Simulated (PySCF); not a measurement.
# Solver options tried on ZnN⁺ (triplet)

Do solver options change the result for ZnN⁺ (triplet), or only the number of cycles?

Method: each script names its method and basis; program: PySCF 2.14.0.

10 further runs of the same task are left out: 10 that didn't finish.

**1. The starting structure**

ZnN⁺ (triplet): 2 atoms, charge 1, spin multiplicity 3.

Bond lengths: Zn1–N2 1.945 Å.

**2. The run that the others are compared with**

input.py reads:

```python
from pyscf import gto, scf

mol = gto.M(
    atom='Zn 0 0 0; N 0 0 1.945',
    basis='sbkjc',
    ecp={'Zn': 'sbkjc', 'N': 'sbkjc'},
    charge=1,
    spin=2,
    verbose=4,
)
mf = scf.UHF(mol)
mf.kernel()
mf.dip_moment()
print('orbital energies (hartree):', [e[max(0, n-3):n+3].round(4) for e, n in zip(mf.mo_energy, mol.nelec)])
```

Command:

```bash
$ python input.py
```

Its log is not repeated here.

In short: E(SCF) = -234.275022 Eh, ⟨S²⟩ = 2.754.

⟨S²⟩ = 2.75 against 2.00 for a pure state: the determinant is spin-contaminated. The bond length is a typed value, not an optimised one. The dipole of an ion depends on the origin. The triplet is typed in the script; nothing here shows that it is the ground state.

**3. Level shift 0.5 hartree**

Edit 1 changes level shift: none → 0.5 hartree.

input.py, as its differences from that of step 2:

```diff
@@ -11,2 +11,3 @@
 mf = scf.UHF(mol)
+mf.level_shift = 0.5
 mf.kernel()
```

Command:

```bash
$ python input.py
```

The log of the run:

```text
PySCF version 2.14.0

[INPUT] verbose = 4
[INPUT] num. atoms = 2
[INPUT] num. electrons = 24
[INPUT] charge = 1
[INPUT] spin (= nelec alpha-beta = 2S) = 2
[INPUT] symmetry False subgroup None
[INPUT] Mole.unit = angstrom
[INPUT] Symbol           X                Y                Z      unit          X                Y                Z       unit  Magmom
[INPUT]  1 Zn     0.000000000000   0.000000000000   0.000000000000 AA    0.000000000000   0.000000000000   0.000000000000 Bohr   0.0
[INPUT]  2 N      0.000000000000   0.000000000000   1.945000000000 AA    0.000000000000   0.000000000000   3.675517312279 Bohr   0.0

nuclear repulsion = 27.2070545460154
number of shells = 15
number of NR pGTOs = 78
number of NR cGTOs = 39
basis = sbkjc
ecp = {'Zn': 'sbkjc', 'N': 'sbkjc'}

******** <class 'pyscf.scf.uhf.UHF'> ********
method = UHF
initial guess = minao
damping factor = 0
level_shift factor = 0.5
DIIS = <class 'pyscf.scf.diis.CDIIS'>
diis_start_cycle = 1
diis_space = 8
diis_damp = 0
SCF conv_tol = 1e-09
SCF conv_tol_grad = None
SCF max_cycles = 50
direct_scf = True
direct_scf_tol = 1e-13
number electrons alpha = 13  beta = 11
Set gradient conv threshold to 3.16228e-05
init E= -223.799681180557
[... the frontier-level lines of each cycle are left out ...]

cycle= 1 E= -189.076616315072  delta_E= 34.7  |g|= 8.69  |ddm|= 8.81

cycle= 2 E= -201.923364830243  delta_E= -12.8  |g|= 8.44  |ddm|= 10.8
cycle= 3 E= -230.832475355883  delta_E= -28.9  |g|= 4.15  |ddm|= 6.08
cycle= 4 E= -231.542281104396  delta_E= -0.71  |g|= 3.31  |ddm|= 1.27
cycle= 5 E= -232.932535353042  delta_E= -1.39  |g|= 2.29  |ddm|= 0.98
cycle= 6 E= -233.924472292379  delta_E= -0.992  |g|= 0.802  |ddm|= 0.991
cycle= 7 E= -234.120738290612  delta_E= -0.196  |g|= 0.136  |ddm|= 0.644
cycle= 8 E= -234.13594419174  delta_E= -0.0152  |g|= 0.0784  |ddm|= 0.224
cycle= 9 E= -234.140262146222  delta_E= -0.00432  |g|= 0.0361  |ddm|= 0.118
cycle= 10 E= -234.141472512618  delta_E= -0.00121  |g|= 0.016  |ddm|= 0.0652
cycle= 11 E= -234.141889687724  delta_E= -0.000417  |g|= 0.00755  |ddm|= 0.0441
cycle= 12 E= -234.142011613708  delta_E= -0.000122  |g|= 0.00375  |ddm|= 0.025
cycle= 13 E= -234.142040442632  delta_E= -2.88e-05  |g|= 0.00201  |ddm|= 0.0117
cycle= 14 E= -234.142048440733  delta_E= -8e-06  |g|= 0.00101  |ddm|= 0.00591
cycle= 15 E= -234.14205044079  delta_E= -2e-06  |g|= 0.000516  |ddm|= 0.00292
cycle= 16 E= -234.142050947869  delta_E= -5.07e-07  |g|= 0.000261  |ddm|= 0.00143
cycle= 17 E= -234.142051076295  delta_E= -1.28e-07  |g|= 0.000129  |ddm|= 0.000735
cycle= 18 E= -234.142051108572  delta_E= -3.23e-08  |g|= 6.68e-05  |ddm|= 0.000372
cycle= 19 E= -234.142051117775  delta_E= -9.2e-09  |g|= 3.51e-05  |ddm|= 0.000203
cycle= 20 E= -234.142051120513  delta_E= -2.74e-09  |g|= 1.86e-05  |ddm|= 0.000114
cycle= 21 E= -234.142051121285  delta_E= -7.72e-10  |g|= 1.02e-05  |ddm|= 6.09e-05
Extra cycle  E= -234.142051121571  delta_E= -2.86e-10  |g|= 4.47e-06  |ddm|= 4.62e-05
converged SCF energy = -234.142051121571  <S^2> = 2.00657  2S+1 = 3.0043768

WARN: System has nonzero charge 1; the dipole moment is origin-dependent.
Location of origin: [0. 0. 0.]

Dipole moment(X, Y, Z, Debye): -0.00000,  0.00000,  3.28350
orbital energies (hartree): [array([-0.8876, -0.8446, -0.5463, -0.3162, -0.1531, -0.1378]), array([-1.07  , -1.0648, -0.7711, -0.2798, -0.2274, -0.2038])]
```

It took 1 s on 1 thread, shared host.

This run: E(SCF) = -234.142051 Eh (+3.6183 eV from the base), 21 cycles, ⟨S²⟩ = 2.007.

**4. Convergence threshold 1e-16 hartree**

Edit 2 changes convergence threshold: default → 1e-16 hartree.

input.py, as its differences from that of step 2:

```diff
@@ -11,2 +11,3 @@
 mf = scf.UHF(mol)
+mf.conv_tol = 1e-16
 mf.kernel()
```

Command:

```bash
$ python input.py
```

The log of the run:

```text
PySCF version 2.14.0

[INPUT] verbose = 4
[INPUT] num. atoms = 2
[INPUT] num. electrons = 24
[INPUT] charge = 1
[INPUT] spin (= nelec alpha-beta = 2S) = 2
[INPUT] symmetry False subgroup None
[INPUT] Mole.unit = angstrom
[INPUT] Symbol           X                Y                Z      unit          X                Y                Z       unit  Magmom
[INPUT]  1 Zn     0.000000000000   0.000000000000   0.000000000000 AA    0.000000000000   0.000000000000   0.000000000000 Bohr   0.0
[INPUT]  2 N      0.000000000000   0.000000000000   1.945000000000 AA    0.000000000000   0.000000000000   3.675517312279 Bohr   0.0

nuclear repulsion = 27.2070545460154
number of shells = 15
number of NR pGTOs = 78
number of NR cGTOs = 39
basis = sbkjc
ecp = {'Zn': 'sbkjc', 'N': 'sbkjc'}

******** <class 'pyscf.scf.uhf.UHF'> ********
method = UHF
initial guess = minao
damping factor = 0
level_shift factor = 0
DIIS = <class 'pyscf.scf.diis.CDIIS'>
diis_start_cycle = 1
diis_space = 8
diis_damp = 0
SCF conv_tol = 1e-16
SCF conv_tol_grad = None
SCF max_cycles = 50
direct_scf = True
direct_scf_tol = 1e-13
number electrons alpha = 13  beta = 11
Set gradient conv threshold to 1e-08
init E= -223.799681180557
[... the frontier-level lines of each cycle are left out ...]

cycle= 1 E= -186.863063738893  delta_E= 36.9  |g|= 9.37  |ddm|= 9.21

cycle= 2 E= -200.926141687187  delta_E= -14.1  |g|= 8.37  |ddm|= 11.4
cycle= 3 E= -232.90221082454  delta_E=  -32  |g|= 2.59  |ddm|= 7.12
cycle= 4 E= -229.286841767007  delta_E= 3.62  |g|= 2.67  |ddm|= 2.87
cycle= 5 E= -233.431777240977  delta_E= -4.14  |g|= 1.78  |ddm|= 1.95
cycle= 6 E= -233.748752590846  delta_E= -0.317  |g|= 1.28  |ddm|= 0.361
cycle= 7 E= -234.234860476418  delta_E= -0.486  |g|= 0.144  |ddm|= 1.06
cycle= 8 E= -234.261336208978  delta_E= -0.0265  |g|= 0.0774  |ddm|= 0.27
cycle= 9 E= -234.271021983772  delta_E= -0.00969  |g|= 0.034  |ddm|= 0.16
cycle= 10 E= -234.273507527254  delta_E= -0.00249  |g|= 0.0196  |ddm|= 0.0813
[... 18 lines of further cycles left out ...]
cycle= 29 E= -234.275022150201  delta_E= 3.41e-13  |g|= 8.39e-09  |ddm|= 4.22e-09
cycle= 30 E= -234.275022150201  delta_E= 1.14e-13  |g|= 5.55e-09  |ddm|= 1.02e-08
cycle= 31 E= -234.275022150201  delta_E= -3.41e-13  |g|= 4.19e-09  |ddm|= 4.82e-09
cycle= 32 E= -234.275022150201  delta_E= -5.68e-14  |g|= 3.87e-09  |ddm|= 5.01e-09
cycle= 33 E= -234.275022150201  delta_E= 5.68e-14  |g|= 3.47e-09  |ddm|= 1.94e-09
cycle= 34 E= -234.275022150201  delta_E= 1.14e-13  |g|= 3.25e-09  |ddm|= 1.36e-09
cycle= 35 E= -234.275022150202  delta_E= -2.27e-13  |g|= 3.05e-09  |ddm|= 1.06e-09
cycle= 36 E= -234.275022150202  delta_E= -1.14e-13  |g|= 2.88e-09  |ddm|= 6.25e-10
cycle= 37 E= -234.275022150201  delta_E= 2.27e-13  |g|= 2.46e-09  |ddm|= 2.12e-09
cycle= 38 E= -234.275022150201  delta_E=    0  |g|= 2.2e-09  |ddm|= 1.97e-09
Extra cycle  E= -234.275022150202  delta_E= -1.14e-13  |g|= 1.54e-09  |ddm|= 4.96e-09
converged SCF energy = -234.275022150202  <S^2> = 2.7535885  2S+1 = 3.4661728

WARN: System has nonzero charge 1; the dipole moment is origin-dependent.
Location of origin: [0. 0. 0.]

Dipole moment(X, Y, Z, Debye): -0.00000, -0.00000,  1.32839
orbital energies (hartree): [array([-0.8506, -0.844 , -0.844 , -0.2283, -0.1145, -0.1145]), array([-1.0901, -1.0175, -0.5807, -0.1978, -0.1978, -0.1976])]
```

Run time: 1.2 s. Hardware: 1 thread, shared host.

Result: E(SCF) = -234.275022 Eh (no change), 38 cycles, ⟨S²⟩ = 2.754.

**5. Comparison**

| run | E(SCF) (hartree) | from base (eV) | cycles | gap, α spin (eV) |
| --- | --- | --- | --- | --- |
| base | -234.275022 | 0 | 17 | 16.75 |
| level shift 0.5 hartree | -234.142051 | +3.6183 | 21 | 6.26 |
| convergence threshold 1e-16 hartree | -234.275022 | 0.0000 | 38 | 16.75 |

Wall time on 1 thread, shared host, start-up included: base 0.98 s; level shift 0.5 hartree 1 s; convergence threshold 1e-16 hartree 1.2 s.

Distance from each run's final energy (log10 hartree) by cycle:

```
                                run  cycle 1  cycle 2  cycle 3  cycle 5  cycle 8  cycle 12
                               base      1.7      1.5      0.1     -0.1     -1.9      -4.6
            level shift 0.5 hartree      1.7      1.5      0.5      0.1     -2.2      -4.4
convergence threshold 1e-16 hartree      1.7      1.5      0.1     -0.1     -1.9      -4.6
```

In words: No change of the SCF energy comes from convergence threshold 1e-16 hartree. With level shift 0.5 hartree the SCF ends in another solution, 3.62 eV higher: the path to self-consistency decides the state here.
